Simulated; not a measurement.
# CH6Si (methylsilane) at HF/STO-3G

Aim: the electronic atomisation energy of CH6Si (methylsilane) at HF/STO-3G, from 4 runs. 

Program for the calculation: unnamed code.

45 further runs of the same task are left out: 45 set aside as unsound or not needed.

**1. The molecule**

The species is CH6Si (8 atoms), meant as a singlet with charge 0. SMILES: `C[SiH3]`. Geometry: relaxed at PBE0-D4/def2-TZVP.

Bond lengths: C1–Si2 1.871 Å, C1–H3 1.092 Å, C1–H4 1.092 Å, C1–H5 1.092 Å, Si2–H6 1.488 Å, Si2–H7 1.488 Å, Si2–H8 1.488 Å. Some angles: C1–Si2–H6 110.7°, C1–Si2–H7 110.7°, C1–Si2–H8 110.7°, Si2–C1–H3 110.8°, Si2–C1–H4 110.8°, Si2–C1–H5 110.8°, H6–Si2–H7 108.2°, H6–Si2–H8 108.2°, H7–Si2–H8 108.2°, H3–C1–H4 108.1°.

**2. The energy at HF/STO-3G**

Input file job.yaml:

```yaml
crystal:
  periodic: [false, false, false]
  atoms:
    - {symbol: C, position_ang: [-0.181500, 0.239740, -0.940300]}
    - {symbol: Si, position_ang: [0.162420, -0.214550, 0.841500]}
    - {symbol: H, position_ang: [-1.240470, 0.112510, -1.175580]}
    - {symbol: H, position_ang: [0.395470, -0.391420, -1.619800]}
    - {symbol: H, position_ang: [0.086600, 1.280720, -1.133860]}
    - {symbol: H, position_ang: [-0.624960, 0.646220, 1.765390]}
    - {symbol: H, position_ang: [1.605560, -0.040010, 1.159870]}
    - {symbol: H, position_ang: [-0.203110, -1.633210, 1.102780]}
basis:
  gaussian:
    orbitals: STO-3G
hamiltonian:
  xc: hf
accuracy: high
output: {orbitals: {seedname: orbitals}}
```

The run is started by

```bash
$ dft run job.yaml --threads 1 --pin off --max-ram 3480MiB --events-out events.jsonl --progress --plain --runs-dir runs
```

What it wrote:

```text
Warning: RAYON_NUM_THREADS=1 ignored (pool sized by the plan → 1); use --threads N
Functional definition: HF
  name "HF"
  exchange = exact_x
  correlation = 0
361 factors; integrals over basis functions are off by at most 5.4e-9 eV
mean field evaluation 1: about -8884.2731 eV, gradient 8.8e0 eV
mean field evaluation 2: about -8884.3138 eV, gradient 8.7e0 eV
mean field evaluation 4: about -8884.6502 eV, gradient 2.6e-1 eV
mean field evaluation 8: about -8884.6501 eV, gradient 4.2e-7 eV
mean field -8884.65008477 eV, -326.5048683833 hartree, gradient 3.6e-8 eV, S^2 0.000000; 0 other end points of the search recorded, 0 dependent functions left out
reference -8884.65008477 eV, -326.5048683833 hartree; 13, 13 occupied and 7, 7 virtual orbitals, 361 factors
Total energy: -8884.65008477 eV, -326.5048683833 hartree
```

It took 0.1 s on 1 thread of Arm Neoverse V2, shared host.

**3. The C atom at the same level**

Input file in.yaml:

```yaml
crystal:
  periodic: [false, false, false]
  atoms:
    - symbol: C
      position_ang: [0.000000, 0.000000, 0.000000]
basis:
  gaussian: {orbitals: STO-3G}
magnetization: {spin_polarized: true, initial_magnetization: 2}
hamiltonian: {xc: hf}
accuracy: high
```

The run is started by

```bash
$ dft run in.yaml --threads 1 --pin off --max-ram 3480MiB --events-out events.jsonl --progress --plain --runs-dir runs
```

What it wrote:

```text
Warning: RAYON_NUM_THREADS=1 ignored (pool sized by the plan → 1); use --threads N
[... 4 set-up lines as earlier in the session ...]
15 factors; integrals over basis functions are off by at most 9.8e-10 eV
mean field evaluation 1: about -1012.2198 eV, gradient 0.0e0 eV
mean field evaluation 2: about -1012.2198 eV, gradient 0.0e0 eV
mean field -1012.21982732 eV, -37.1983925466 hartree, gradient 0.0e0 eV, S^2 2.000000; 2 other end points of the search recorded, 0 dependent functions left out
reference -1012.21982732 eV, -37.1983925466 hartree; 4, 2 occupied and 1, 3 virtual orbitals, 15 factors
Total energy: -1012.21982732 eV, -37.1983925466 hartree
```

It took 0.02 s on 1 thread of Arm Neoverse V2, shared host.

**4. The H atom, same level**

Input file input.yaml:

```yaml
crystal:
  periodic: [false, false, false]
  atoms:
    - {symbol: H, position_ang: [0.000000, 0.000000, 0.000000]}
basis:
  gaussian:
    orbitals: STO-3G
magnetization:
  spin_polarized: true
  initial_magnetization: 1
hamiltonian:
  xc: hf
accuracy: high
```

Run the same way, it converges to -0.46658 Eh (log not shown).

**5. The Si atom, same level**

Input file in.yaml:

```yaml
basis:
  gaussian: {orbitals: STO-3G}
crystal:
  periodic: [false, false, false]
  atoms:
    - symbol: Si
      position_ang: [0.000000, 0.000000, 0.000000]
total_charge: 0
magnetization: {spin_polarized: true, initial_magnetization: 2}
hamiltonian: {xc: hf}
accuracy: high
```

The run is started by

```bash
$ dft run in.yaml --threads 1 --pin off --max-ram 3480MiB --events-out events.jsonl --progress --plain --runs-dir runs
```

What it wrote:

```text
Warning: RAYON_NUM_THREADS=1 ignored (pool sized by the plan → 1); use --threads N
[... 4 set-up lines as earlier in the session ...]
42 factors; integrals over basis functions are off by at most 2.5e-9 eV
mean field evaluation 1: about -7767.9286 eV, gradient 9.3e-1 eV
mean field evaluation 2: about -7767.9294 eV, gradient 9.3e-1 eV
mean field evaluation 4: about -7767.9315 eV, gradient 4.9e-6 eV
mean field evaluation 8: about -7767.9314 eV, gradient 2.1e-1 eV
mean field -7767.93148641 eV, -285.4662168327 hartree, gradient 2.1e-9 eV, S^2 2.000003; 0 other end points of the search recorded, 0 dependent functions left out
reference -7767.93148641 eV, -285.4662168327 hartree; 8, 6 occupied and 1, 3 virtual orbitals, 42 factors
Total energy: -7767.93148641 eV, -285.4662168327 hartree
```

Wall time 0.04 s (1 thread of Arm Neoverse V2, shared host).

**6. What came out**

Level: HF/STO-3G.

| quantity | value |
| --- | --- |
| molecule: total energy | -326.50487 Eh |
| molecule: HOMO energy | -10.73 eV |
| molecule: LUMO energy | 14.06 eV |
| molecule: HOMO–LUMO gap | 24.79 eV |
| C atom: total energy | -37.19839 Eh |
| C atom: ⟨S²⟩ | 2.000 |
| H atom: total energy | -0.46658 Eh |
| H atom: ⟨S²⟩ | 0.750 |
| Si atom: total energy | -285.46622 Eh |
| Si atom: ⟨S²⟩ | 2.000 |
| electronic atomisation energy | 28.321 eV |

What this shows: Taking the molecule apart into free atoms costs 28.32 eV (2733 kJ/mol), before zero-point energy and without spin-orbit coupling. Hartree–Fock lacks the correlation of the bonding pairs, which as a rule makes this value much too low; in minimal bases other errors can mask that. In a minimal basis such a difference can be off by several eV, whatever the method.
